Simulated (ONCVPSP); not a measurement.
# P: generating and testing an ONCV potential

Do these settings give a usable potential? It is generated, then checked for transferability, scattering, ghosts and hardness.

Method: ONCVPSP 4.0.1.1 (patched build), LDA (Perdew-Wang 92), scalar-relativistic.

## (1) The atom and the settings

The settings as typed:

```json
{
 "element": "phosphorus (P, Z = 15)",
 "type": "optimised norm-conserving Vanderbilt (ONCV)",
 "frozen core": "[He]",
 "valence charge": "13",
 "reference configuration": "2s2 2p6 3s2 3p3",
 "partial waves": "2s+3s: rc 0.75 bohr, ncon 4, nbas 7, qcut 19.1 1/bohr, 2 projectors; 2p+3p: rc 0.80 bohr, ncon 4, nbas 8, qcut 17.6 1/bohr, 2 projectors; d scattering state at 0.17 Ha: rc 0.80 bohr, ncon 4, nbas 7, qcut 14.2 1/bohr, 1 projector",
 "local potential": "polynomial inside 0.65 bohr (lpopt 5, dvloc0 0 Ha)",
 "core correction": "Teter function, fcfact 3.75, rcfact 1.7"
}
```

An earlier all-electron run gives the scale for the radii.

All-electron outer shells of the reference configuration (LDA (PZ), scalar-relativistic, ld1.x):

| shell | level (eV) | outermost node (bohr) | outermost maximum (bohr) |
| --- | --- | --- | --- |
| 1s | -2076.07 | – | 0.07 |
| 2s | -173.14 | 0.14 | 0.42 |
| 2p | -124.52 | – | 0.35 |
| 3s | -14.02 | 0.66 | 1.56 |
| 3p | -5.60 | 0.64 | 1.83 |

## (2) Generation

The input, P.dat:

```
# ATOM AND REFERENCE CONFIGURATION
# atsym  z   nc   nv     iexc    psfile
  P 15.00    1    4  -001012      upf
#
#   n    l    f
    1    0    2.00
    2    0    2.00
    2    1    6.00
    3    0    2.00
    3    1    3.00
#
# PSEUDOPOTENTIAL AND OPTIMIZATION
# lmax
    2
#
#   l,   rc,      ep,       ncon, nbas, qcut
    0    0.75    0.00    4    7   19.10
    1    0.80    0.00    4    8   17.60
    2    0.80    0.17    4    7   14.20
#
# LOCAL POTENTIAL
# lloc, lpopt,  rc(5),   dvloc0
    4    5    0.65    0.00
#
# VANDERBILT-KLEINMAN-BYLANDER PROJECTORs
# l, nproj, debl
    0    2    3.30
    1    2    3.40
    2    1    1.80
#
# MODEL CORE CHARGE
# icmod, fcfact, rcfact
    3    3.75    1.70
#
# LOG DERIVATIVE ANALYSIS
# epsh1, epsh2, depsh
   -8.00    5.00    0.04
#
# OUTPUT GRID
# rlmax, drl
    6.00    0.01
#
# TEST CONFIGURATIONS
# ncnf
    4
# nvcnf
#   n    l    f
    4
    2    0    2.00
    2    1    6.00
    3    0    2.00
    3    1    2.00
#
    4
    2    0    2.00
    2    1    6.00
    3    0    2.00
    3    1    1.00
#
    4
    2    0    2.00
    2    1    6.00
    3    0    2.00
    3    1    0.00
#
    4
    2    0    2.00
    2    1    6.00
    3    0    1.00
    3    1    3.00
#
```

Started as:

```
$ oncvpsp.x < P.dat > P.out
```

Output in P.out (without the consistency checks and plot data):

```text
ONCVPSP  (Optimized Norm-Conservinng Vanderbilt PSeudopotential)
scalar-relativistic version 4.0.1.1, modified

#   n    l    f        energy (Ha)
    1    0    2.00    -7.6293864E+01
    2    0    2.00    -6.3630301E+00
    2    1    6.00    -4.5759359E+00
    3    0    2.00    -5.1509877E-01
    3    1    3.00    -2.0567720E-01

Reference configufation results
  iterations    23
  all-electron total energy (Ha)   -3.40788524D+02

Begin loop to  construct optimized pseudo wave functions
and semi-local pseudopoentials for all angular momenta

Calculating optimized projector #   1

 for l=   0

    Fraction of norm inside rc  0.855551
    Optimizing pswf for qcut=  19.12 a_B^-1,  ecut= 182.84 Ha
    Residual kinetic energy error=  1.11D-07 Ha

    Energy error per electron        Cutoff
         Ha          eV             Ha
         0.01000     0.27211       75.40
         0.00100     0.02721      105.23
         0.00010     0.00272      128.58
         0.00001     0.00027      147.44

Calculating optimized projector #   2

 for l=   0

    Fraction of norm inside rc  0.041281
    Optimizing pswf for qcut=  19.12 a_B^-1,  ecut= 182.84 Ha
    Residual kinetic energy error=  2.85D-08 Ha

    Energy error per electron        Cutoff
         Ha          eV             Ha
         0.01000     0.27211       27.07
         0.00100     0.02721       87.36
         0.00010     0.00272      117.29
         0.00001     0.00027      140.92

Calculating optimized projector #   1

 for l=   1

    Fraction of norm inside rc  0.895194
    Optimizing pswf for qcut=  17.59 a_B^-1,  ecut= 154.75 Ha
    Residual kinetic energy error=  6.62D-06 Ha

    Energy error per electron        Cutoff
         Ha          eV             Ha
         0.01000     0.27211      104.14
         0.00100     0.02721      123.13
         0.00010     0.00272      138.64
         0.00001     0.00027      151.53

Calculating optimized projector #   2

 for l=   1

    Fraction of norm inside rc  0.029283
    Optimizing pswf for qcut=  17.59 a_B^-1,  ecut= 154.75 Ha
    Residual kinetic energy error=  2.74D-06 Ha

    Energy error per electron        Cutoff
         Ha          eV             Ha
         0.01000     0.27211       81.96
         0.00100     0.02721      108.59
         0.00010     0.00272      129.96
         0.00001     0.00027      145.49

   Wellstate for l =  2  n =  3
     eigenvalue =   0.1700
     asymptotic potential =   0.6700
     half-point radius =  7.5950

Calculating optimized projector #   1

 for l=   2

    Fraction of norm inside rc  0.005776
    Optimizing pswf for qcut=  14.21 a_B^-1,  ecut= 100.96 Ha
    Residual kinetic energy error=  1.10D-06 Ha

    Energy error per electron        Cutoff
         Ha          eV             Ha
         0.01000     0.27211       11.94
         0.00100     0.02721       33.27
         0.00010     0.00272       59.82
         0.00001     0.00027       82.19

Construct Vanderbilt / Kleinmman-Bylander projectors

B matrix Hermiticity error, ll=   0
   1   2    8.3917E-04

  Orthonormal projector coefficients  3.1240E+01  3.7304E+00

B matrix Hermiticity error, ll=   1
   1   2    4.4596E-04

  Orthonormal projector coefficients -1.8258E+01 -4.8596E+00

Model core correction analysis
  based on d2Exc/dn_idn_j

d2excae - all-electron derivatives

   -8.740261D-02   -8.112210D-02   -6.709214D-03   -3.771769D-03
   -8.112281D-02   -8.880979D-02   -6.869600D-03   -4.614058D-03
   -6.709304D-03   -6.869642D-03   -3.382172D-02   -2.742745D-02
   -3.771887D-03   -4.614205D-03   -2.742857D-02   -2.592265D-02

d2excps - pseudofunction derivatives with no core correction

   -8.723091D-02   -8.789005D-02   -6.947985D-03   -4.358664D-03
   -8.788994D-02   -9.208942D-02   -7.301103D-03   -4.751100D-03
   -6.948123D-03   -7.301195D-03   -3.385392D-02   -2.746899D-02
   -4.358821D-03   -4.751286D-03   -2.747011D-02   -2.592967D-02

rms 2nd derivative error    2.544631E-03

rmatch, rhocmatch    0.1761  147.5013

Teter function model core charge with specified parameters

d2excps - pseudofunction derivatives with core correction

   -8.106980D-02   -8.284483D-02   -6.361422D-03   -4.043941D-03
   -8.284465D-02   -8.718269D-02   -6.830416D-03   -4.451469D-03
   -6.361434D-03   -6.830438D-03   -3.379786D-02   -2.743945D-02
   -4.044045D-03   -4.451605D-03   -2.744057D-02   -2.591122D-02

rms 2nd derivative error    1.752349E-03

Pseudoatom total energy -123.938035

Diagnostic tests using Vanderbilt-Kleinman-Bylander pseudopotentials
  1 or more projectors used as specified by nproj input data

   l    rcore       rmatch      e in        delta e   norm test  slope test

   0   0.7535194   0.7763979  -6.3630301   0.0001098   1.0001431   1.0001820
   0   0.7535194   0.7763979  -0.5150988   0.0000493   1.0002327   1.0001246

   1   0.8047708   0.8292054  -4.5759359  -0.0000383   1.0002052   1.0002356
   1   0.8047708   0.8292054  -0.2056772   0.0000244   1.0001316   1.0001251

   2   0.8047708   0.8292054   0.1700000   0.0001378   1.0000057   1.0000057

 Testing for bound ghosts
   n   l    E NL Schr. Eq   E Basis Diag.   E Cutoff

   1   0       -6.362920       -6.362701    332.49
   2   0       -0.515050        0.124081    332.49

   2   1       -4.575974       -4.575733    468.19
   3   1       -0.205653        0.437448    468.19

 Testing for highly-localized positive-energy ghosts
       l    <radius>/rc     E Basis Diag.   E Cutoff

Test configuration 0

   n   l     f        eae           eps        diff
   1   0  2.0000  -76.29386425
   2   0  2.0000   -6.36303011   -6.36292027    1.10D-04
   2   1  6.0000   -4.57593588   -4.57597421   -3.83D-05
   3   0  2.0000   -0.51509877   -0.51504950    4.93D-05
   3   1  3.0000   -0.20567720   -0.20565284    2.44D-05

    Total energies and differences
      AE_ref= -3.40788524D+02  AE_tst= -3.40788524D+02  dif=  0.00D+00
      PS_ref= -1.23938035D+02  PS_tst= -1.23938035D+02  dif=  0.00D+00
      PSP excitation error=  0.00D+00

Test configuration 1

   n   l     f        eae           eps        diff
   1   0  2.0000  -76.69251467
   2   0  2.0000   -6.75345393   -6.75327160    1.82D-04
   2   1  6.0000   -4.96718825   -4.96653978    6.48D-04
   3   0  2.0000   -0.85702788   -0.85697397    5.39D-05
   3   1  2.0000   -0.52553780   -0.52547167    6.61D-05

    Total energies and differences
      AE_ref= -3.40788524D+02  AE_tst= -3.40427834D+02  dif=  3.61D-01
      PS_ref= -1.23938035D+02  PS_tst= -1.23577364D+02  dif=  3.61D-01
      PSP excitation error=  1.96D-05

Test configuration 2

   n   l     f        eae           eps        diff
   1   0  2.0000  -77.18409326
   2   0  2.0000   -7.22761437   -7.22736487    2.49D-04
   2   1  6.0000   -5.44299769   -5.44109447    1.90D-03
   3   0  2.0000   -1.24992856   -1.24985791    7.07D-05
   3   1  1.0000   -0.89633635   -0.89616383    1.73D-04

    Total energies and differences
      AE_ref= -3.40788524D+02  AE_tst= -3.39720632D+02  dif=  1.07D+00
      PS_ref= -1.23938035D+02  PS_tst= -1.22870235D+02  dif=  1.07D+00
      PSP excitation error=  9.22D-05

Test configuration 3

   n   l     f        eae           eps        diff
   1   0  2.0000  -77.75925623
   2   0  2.0000   -7.77448493   -7.77414720    3.38D-04
   2   1  6.0000   -5.99247477   -5.98863449    3.84D-03
   3   0  2.0000   -1.68103356   -1.68091263    1.21D-04

    Total energies and differences
      AE_ref= -3.40788524D+02  AE_tst= -3.38622218D+02  dif=  2.17D+00
      PS_ref= -1.23938035D+02  PS_tst= -1.21772035D+02  dif=  2.17D+00
      PSP excitation error=  3.06D-04

Test configuration 4

   n   l     f        eae           eps        diff
   1   0  2.0000  -76.74569120
   2   0  2.0000   -6.80618468   -6.80687248   -6.88D-04
   2   1  6.0000   -5.01918296   -5.02018756   -1.00D-03
   3   0  1.0000   -0.88246266   -0.88242468    3.80D-05
   3   1  3.0000   -0.54708444   -0.54707230    1.21D-05

    Total energies and differences
      AE_ref= -3.40788524D+02  AE_tst= -3.40094382D+02  dif=  6.94D-01
      PS_ref= -1.23938035D+02  PS_tst= -1.23243913D+02  dif=  6.94D-01
      PSP excitation error=  2.08D-05
```

It took 5 s on 1 thread of Neoverse-N1, shared host.

All-electron and pseudo partial waves u(r) = r·R(r), from the program's wave files:

| r (bohr) | 2s AE | 2s PS | 2p AE | 2p PS |
| --- | --- | --- | --- | --- |
| 0.040 | -0.6421 | 0.1740 | 0.1287 | 0.0470 |
| 0.080 | -0.5734 | 0.3485 | 0.3865 | 0.1814 |
| 0.120 | -0.2262 | 0.5230 | 0.6619 | 0.3834 |
| 0.160 | 0.1902 | 0.6951 | 0.9051 | 0.6249 |
| 0.200 | 0.5778 | 0.8607 | 1.0975 | 0.8746 |
| 0.240 | 0.8964 | 1.0137 | 1.2358 | 1.1031 |
| 0.280 | 1.1338 | 1.1471 | 1.3233 | 1.2862 |
| 0.320 | 1.2960 | 1.2551 | 1.3684 | 1.4114 |
| 0.360 | 1.3926 | 1.3330 | 1.3790 | 1.4750 |
| 0.400 | 1.4348 | 1.3779 | 1.3621 | 1.4811 |
| 0.440 | 1.4357 | 1.3912 | 1.3253 | 1.4426 |
| 0.480 | 1.4046 | 1.3745 | 1.2734 | 1.3722 |
| 0.520 | 1.3513 | 1.3335 | 1.2118 | 1.2846 |
| 0.560 | 1.2823 | 1.2732 | 1.1436 | 1.1905 |
| 0.600 | 1.2036 | 1.1997 | 1.0719 | 1.0979 |
| 0.640 | 1.1196 | 1.1182 | 0.9989 | 1.0108 |
| 0.680 | 1.0336 | 1.0332 | 0.9263 | 0.9303 |
| 0.720 | 0.9482 | 0.9480 | 0.8554 | 0.8561 |
| 0.760 | 0.8651 | 0.8650 | 0.7869 | 0.7868 |
| 0.800 | 0.7856 | 0.7855 | 0.7216 | 0.7214 |
| 0.840 | 0.7106 | 0.7105 | 0.6599 | 0.6597 |
| 0.880 | 0.6404 | 0.6403 | 0.6018 | 0.6017 |
| 0.920 | 0.5753 | 0.5753 | 0.5477 | 0.5476 |
| 0.960 | 0.5155 | 0.5154 | 0.4975 | 0.4974 |
| 1.000 | 0.4607 | 0.4607 | 0.4511 | 0.4510 |
| 1.040 | 0.4109 | 0.4109 | 0.4084 | 0.4083 |

Densities times 4π (e/bohr³); a dash where the program caps the true core:

| r (bohr) | pseudo valence | true core | model core |
| --- | --- | --- | --- |
| 0.040 | 50.22 | – | 522.7 |
| 0.120 | 105 | 726.6 | 330.1 |
| 0.200 | 158.9 | 75.42 | 126 |
| 0.280 | 166.7 | 7.975 | 25.78 |
| 0.360 | 132.4 | 0.8582 | 1.96 |
| 0.440 | 86.53 | 0.09515 | 0.003047 |
| 0.520 | 50.42 | 0.0108 | 0.009259 |
| 0.600 | 28.16 | 0.00125 | 3.795e-06 |
| 0.680 | 15.87 | 0.0001469 | 0.0003992 |
| 0.760 | 9.241 | 1.75e-05 | 7.384e-06 |
| 0.840 | 5.626 | 2.153e-06 | 3.555e-05 |
| 0.920 | 3.665 | 2.816e-07 | 0 |
| 1.000 | 2.616 | 0 | 0 |

## (3) Transferability, from the output's test configurations

Excitation and ionisation energies from 2s2 2p6 3s2 3p3, with the error of the potential.

```csv
valence configuration,charge,ΔE all-electron (eV),error AE − PS (meV)
2s2 2p6 3s2 3p2,+1,9.815,+0.5
2s2 2p6 3s2 3p1,+2,29.059,+2.5
2s2 2p6 3s2 3p0,+3,58.948,+8.3
2s2 2p6 3s1 3p3,+1,18.889,+0.6
```

## (4) Logarithmic derivatives

Taken from the files of the generation run. The phase is arctan(r·R′/R) of the radial function R, unwrapped, with energies in Ha. A pole is an energy at which the radial function vanishes at the test radius. The pseudo phase is shifted by a multiple of π to meet the all-electron one at the reference energy. Levels narrower than the energy grid can be missing from the poles. The last column is the largest difference on the grid between −0.5 and +0.5 Ha.

| channel | radius (bohr) | reference (Ha) | poles AE | poles PS | window around the reference with phases within 0.05 rad (Ha) | largest difference near zero (rad) |
| --- | --- | --- | --- | --- | --- | --- |
| s | 0.76 | -0.52 | -3.41 | -3.41 | the whole range | 0.000 |
| p | 0.81 | -0.21 | -2.97 | -2.97 | the whole range | 0.000 |
| d | 0.81 | 0.17 | none | none | the whole range | 0.000 |

Phases (rad) along the scan:

| E (Ha) | s AE | s PS | p AE | p PS |
| --- | --- | --- | --- | --- |
| -7.96 | -0.720 | -0.720 | 0.714 | 0.715 |
| -7.24 | -1.003 | -1.003 | 0.461 | 0.461 |
| -6.52 | -1.195 | -1.195 | 0.023 | 0.023 |
| -5.80 | -1.327 | -1.327 | -0.562 | -0.561 |
| -5.08 | -1.423 | -1.423 | -1.023 | -1.023 |
| -4.36 | -1.496 | -1.496 | -1.297 | -1.297 |
| -3.64 | -1.554 | -1.554 | -1.463 | -1.464 |
| -2.92 | -1.604 | -1.604 | -1.577 | -1.577 |
| -2.20 | -1.648 | -1.647 | -1.664 | -1.664 |
| -1.48 | -1.688 | -1.688 | -1.737 | -1.737 |
| -0.76 | -1.726 | -1.726 | -1.805 | -1.805 |
| -0.04 | -1.763 | -1.763 | -1.874 | -1.874 |
| 0.68 | -1.802 | -1.802 | -1.947 | -1.947 |
| 1.40 | -1.842 | -1.842 | -2.032 | -2.032 |
| 2.12 | -1.886 | -1.886 | -2.136 | -2.135 |
| 2.84 | -1.936 | -1.936 | -2.268 | -2.268 |
| 3.56 | -1.993 | -1.993 | -2.445 | -2.444 |
| 4.28 | -2.061 | -2.061 | -2.681 | -2.679 |
| 5.00 | -2.144 | -2.143 | -2.983 | -2.979 |

## (5) Convergence and ghost test

Read off the output, the cutoffs (Ha) at which the residual kinetic energy of the hardest occupied pseudo-wave falls to 1 and 0.1 mHa per electron: 123 Ha and 139 Ha.

The program's own ghost test: no bound ghost flagged; no localised positive-energy state flagged.

Cutoff (Ha) at which the first wave of each channel reaches a given error (Ha per electron):

| error | s | p | d |
| --- | --- | --- | --- |
| 1.0e-02 | 75.4 | 104.1 | 11.9 |
| 3.2e-03 | 91.4 | 114.6 | 21.1 |
| 1.0e-03 | 105.2 | 123.1 | 33.3 |
| 3.2e-04 | 117.4 | 131.5 | 46.6 |
| 1.0e-04 | 128.6 | 138.6 | 59.8 |
| 3.2e-05 | 138.5 | 144.8 | 71.7 |
| 1.0e-05 | 147.4 | 151.5 | 82.2 |

## (6) What came out

```
                                                quantity                          value
  cutoffs for 1 and 0.1 mHa per electron, occupied waves              123 Ha and 139 Ha
                                            bound ghosts                     none found
                                          GHOST(+) flags             none at low energy
                            largest test error (AE − PS)  +8.3 meV, for 2s2 2p6 3s2 3p0
largest phase difference near zero energy, channels read                      0.000 rad
 rms error of d²Exc/dn², without and with the model core              2.54 and 1.75 mHa
```

What this shows: By total energies transferability is good: the largest error is 8.3 meV on 58.9 eV, for 2s2 2p6 3s2 3p0. It counts as very hard, with 123 Ha needed at the looser tolerance. No bound ghost shows below the valence levels. Near zero energy the phases of the channels with partial waves agree within 0.001 rad.
